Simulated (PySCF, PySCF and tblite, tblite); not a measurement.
# C7H16: a path driven as rotation about a bond, and NMR exchange, part 2 of 2

PySCF and tblite. Atoms count from 0.

## 7. Shieldings, saddle of leg 1: B3LYP/pcSseg-1 in chloroform

Job settings and geometry (Å):

```
{"job": {"kind": "nmr", "xc": "B3LYP", "basis": "pcSseg-1", "solvent": "chloroform", "pop": false}, "charge": 0, "multiplicity": 1}
C      1.723612    -0.040589     1.135655
C      0.907722    -0.340295    -0.124619
C      1.558882     0.409177    -1.290002
C     -0.635884    -0.102292     0.024177
C     -1.346784    -1.447471    -0.177878
C     -1.031341     0.433709     1.405970
C     -1.195159     0.883054    -1.009940
H      1.679405     1.013905     1.394354
H      1.383472    -0.625567     1.984960
H      2.766198    -0.296709     0.955167
H      1.040447    -1.408383    -0.331465
H      1.097167     0.157050    -2.239916
H      1.505903     1.485281    -1.147795
H      2.609839     0.131827    -1.350047
H     -2.424397    -1.329776    -0.082670
H     -1.135247    -1.848427    -1.167113
H     -1.017466    -2.170985     0.565228
H     -0.564915     1.394334     1.605606
H     -0.761648    -0.259062     2.197693
H     -2.110221     0.572704     1.442498
H     -1.047400     0.526752    -2.025202
H     -0.736147     1.862701    -0.911030
H     -2.266036     0.999062    -0.853631
```

The log of the run:

```text
coarse grid: 17528 points
cycle   1  E = -276.1976945265  dE =  3.786e-01  |g| = 5.877e-01  |ddm| = 3.969e+00
cycle   2  E = -276.1559903026  dE =  4.170e-02  |g| = 7.108e-01  |ddm| = 1.174e+00
cycle   3  E = -276.2912786679  dE = -1.353e-01  |g| = 4.605e-02  |ddm| = 7.030e-01
cycle   4  E = -276.2916103178  dE = -3.316e-04  |g| = 2.723e-02  |ddm| = 7.343e-02
cycle   5  E = -276.2917829439  dE = -1.726e-04  |g| = 3.497e-03  |ddm| = 2.462e-02
cycle   6  E = -276.2917856601  dE = -2.716e-06  |g| = 4.371e-04  |ddm| = 3.646e-03
final grid: 164408 points
cycle   7  E = -276.3544411656  dE = -9.398e-05  |g| = 8.856e-03  |ddm| = 5.080e-02
cycle   8  E = -276.3544310092  dE =  1.016e-05  |g| = 1.077e-02  |ddm| = 1.730e-02
cycle   9  E = -276.3544613395  dE = -3.033e-05  |g| = 6.542e-04  |ddm| = 1.020e-02
cycle  10  E = -276.3544614212  dE = -8.177e-08  |g| = 3.037e-04  |ddm| = 1.000e-03
cycle  11  E = -276.3544614423  dE = -2.102e-08  |g| = 4.374e-05  |ddm| = 2.466e-04
cycle  12  E = -276.3544614427  dE = -4.210e-10  |g| = 7.034e-06  |ddm| = 4.803e-05
converged SCF energy = -276.3544614427

GIAO shielding tensors (ppm)
atom      isotropic    diamagn.    paramagn.     s11        s22        s33       span
  0 C      159.401     247.318     -87.917    142.384    158.337    177.482     35.098
  1 C      142.413     245.287    -102.874    125.550    138.339    163.349     37.799
  2 C      159.404     247.312     -87.907    142.401    158.323    177.489     35.088
  3 C      148.074     243.253     -95.179    139.088    146.645    158.487     19.399
  4 C      144.123     248.128    -104.005    116.130    137.594    178.646     62.516
  5 C      152.276     247.706     -95.430    134.671    144.670    177.486     42.815
  6 C      152.270     247.700     -95.430    134.658    144.665    177.488     42.830
  7 H       30.964      32.077      -1.113     27.317     29.955     35.620      8.303
  8 H       30.473      31.997      -1.524     25.422     29.652     36.345     10.923
  9 H       31.068      30.365       0.703     26.534     28.823     37.847     11.314
 10 H       30.328      34.322      -3.993     26.322     30.473     34.190      7.868
 11 H       30.474      31.996      -1.522     25.426     29.647     36.349     10.924
 12 H       30.962      32.075      -1.113     27.311     29.960     35.615      8.304
 13 H       31.070      30.366       0.705     26.535     28.827     37.849     11.314
 14 H       31.061      31.921      -0.860     27.402     28.529     37.251      9.849
 15 H       30.753      32.331      -1.578     27.205     28.665     36.388      9.182
 16 H       30.754      32.330      -1.577     27.206     28.665     36.389      9.183
 17 H       30.702      32.659      -1.957     26.734     29.420     35.952      9.218
 18 H       30.738      32.671      -1.932     26.497     29.385     36.333      9.836
 19 H       31.271      31.956      -0.686     27.582     29.266     36.965      9.383
 20 H       30.738      32.670      -1.932     26.494     29.389     36.330      9.836
 21 H       30.702      32.658      -1.956     26.737     29.415     35.954      9.217
 22 H       31.271      31.956      -0.685     27.583     29.265     36.965      9.382
```

It took 25 s on 1 thread of INTEL XEON PLATINUM 8581C at 2.30GHz, shared host; peak memory 1 GiB.

In short: HOMO -8.17 eV, LUMO 1.12 eV; dipole 0.07 D.

## 8. Barriers, rates and exchange

Job settings and geometry (Å):

```
{"job": {"smiles": "CC(C)C(C)(C)C", "charge": 0, "mult": 1, "motion": "rotation", "what": "crowded single bond", "atoms": [1, 3], "drives": [{"terms": [["t", [0, 1, 3, 4], 0.1111111111111111], ["t", [0, 1, 3, 5], 0.1111111111111111], ["t", [0, 1, 3, 6], 0.1111111111111111], ["t", [2, 1, 3, 4], 0.1111111111111111], ["t", [2, 1, 3, 5], 0.1111111111111111], ["t", [2, 1, 3, 6], 0.1111111111111111], ["t", [10, 1, 3, 4], 0.1111111111111111], ["t", [10, 1, 3, 5], 0.1111111111111111], ["t", [10, 1, 3, 6], 0.1111111111111111]], "by": -120, "n": 8}], "study": "path", "level": {"kind": "nmr", "xc": "B3LYP", "basis": "pcSseg-1", "solvent": "chloroform"}, "fields": [250, 600, 900], "first": 4, "seed": 655, "kind": "path"}, "charge": 0, "multiplicity": 1}
C      1.630490    -0.912121     0.820749
C      0.881402    -0.233547    -0.328206
C      1.595522     1.078963    -0.657338
C     -0.635855    -0.052894    -0.057328
C     -1.247899    -1.380281     0.407719
C     -0.913874     1.013177     1.005142
C     -1.343587     0.351692    -1.356750
H      1.522701    -0.349293     1.744643
H      1.278823    -1.926072     0.985909
H      2.691127    -0.962505     0.582186
H      0.964940    -0.887157    -1.205450
H      1.100629     1.618524    -1.459446
H      1.645023     1.721502     0.217939
H      2.614614     0.869502    -0.976774
H     -2.333238    -1.303165     0.422581
H     -0.975171    -2.188260    -0.267978
H     -0.919180    -1.636743     1.410794
H     -0.615215     1.998998     0.659530
H     -0.386537     0.793617     1.929828
H     -1.979083     1.042664     1.225116
H     -1.166753    -0.386699    -2.136007
H     -1.000534     1.318326    -1.714750
H     -2.416656     0.421220    -1.191191
```

The log of the run:

```text
stationary points (kcal/mol above the start)
  n  kind          group   xTB      DFT    lowest mode
  0  minimum      C1       0.00     0.00      50.2
  1  saddle       Cs       4.50     6.11     -96.4
  2  minimum      C1      -0.00     0.00      54.1

GFN2-xTB energies: T/K, barrier G, reaction G (kcal/mol), k forward, k back (1/s)
 150.00     5.13     0.02   1.03e+05   1.09e+05
 200.00     5.31     0.02   6.59e+06   6.92e+06
 250.00     5.51     0.02   8.02e+07   8.41e+07
 298.15     5.71     0.03   4.05e+08   4.25e+08
 350.00     5.94     0.03   1.42e+09   1.49e+09
 400.00     6.18     0.03   3.52e+09   3.68e+09
 500.00     6.66     0.04   1.27e+10   1.33e+10

B3LYP/pcSseg-1 + D3(BJ), IEF-PCM chloroform energies: T/K, barrier G, reaction G (kcal/mol), k forward, k back (1/s)
 150.00     6.74     0.02        470        497
 200.00     6.92     0.02   1.15e+05   1.22e+05
 250.00     7.11     0.02   3.15e+06   3.31e+06
 298.15     7.32     0.03   2.69e+07   2.82e+07
 350.00     7.55     0.03   1.41e+08   1.48e+08
 400.00     7.78     0.04   4.66e+08   4.87e+08
 500.00     8.27     0.04   2.52e+09   2.63e+09
```

Barriers by level (kcal/mol; entropies in cal/(mol K)). Zero-point and thermal terms come from xTB in every row. ΔG‡ leaves symmetry out; the rate counts one path; effective ΔG‡, where given, is the barrier that would give that rate by Eyring's equation alone:

```csv
level,ΔE‡,with zero-point,ΔH‡,ΔS‡,ΔG‡ (298 K),ΔE of reaction,k at 298 K (1/s),effective ΔG‡
GFN2-xTB,4.50,4.86,4.10,-5.4,5.71,0.00,4e+08,5.71
"B3LYP/pcSseg-1 + D3(BJ), IEF-PCM chloroform",6.11,6.47,5.71,-5.4,7.32,0.00,2.7e+07,7.32
```

Sites that the driver pairs across this motion, and where their lines would merge (no couplings; faster rotations, inversion at nitrogen or exchange between molecules can average them sooner):

```csv
nucleus,sites: shielding (ppm),proton frequency (MHz),spread (Hz),coalescence (K),lines at 298 K
$^{13}$C,C4: 149.4; C5: 159.6; C6: 149.3,250,648,157,1
$^{13}$C,C4: 149.4; C5: 159.6; C6: 149.3,600,1555,164,1
$^{13}$C,C4: 149.4; C5: 159.6; C6: 149.3,900,2333,168,1
$^{1}$H,"H14, H15, H16: 30.87; H17, H18, H19: 31.01; H20, H21, H22: 30.80",250,52,139,1
$^{1}$H,"H14, H15, H16: 30.87; H17, H18, H19: 31.01; H20, H21, H22: 30.80",600,126,144,1
$^{1}$H,"H14, H15, H16: 30.87; H17, H18, H19: 31.01; H20, H21, H22: 30.80",900,188,147,1
```

## 9. Summary of results

What follows sums up all 2 parts.

```
                                             quantity                              value
barrier (B3LYP/pcSseg-1 + D3(BJ), IEF-PCM chloroform)   ΔE‡ 6.1, ΔG‡(298 K) 7.3 kcal/mol
                                   barrier (GFN2-xTB)                   ΔE‡ 4.5 kcal/mol
                                        rate at 298 K                        2.7e+07 s⁻¹
                                      end of the path  the start, renumbered or mirrored
                           coalescence of $^{13}$C C4                   168 K at 900 MHz
```

What this shows: The barrier is 6.1 kcal/mol at the DFT level (xTB: 4.5); with thermal terms and the count of paths the DFT value gives a rate of 2.7e+07 s⁻¹ at 298 K. An error of 1.4 kcal/mol changes that rate tenfold. The $^{13}$C lines of C4 and its partners, 2333 Hz apart at 900 MHz, merge at 168 K, so by this path alone the exchange at 298 K is fast for them; other paths were not followed.

Hardware used for the timed runs behind this: one thread of Intel Xeon Platinum 8581C. The machines were shared with other jobs.
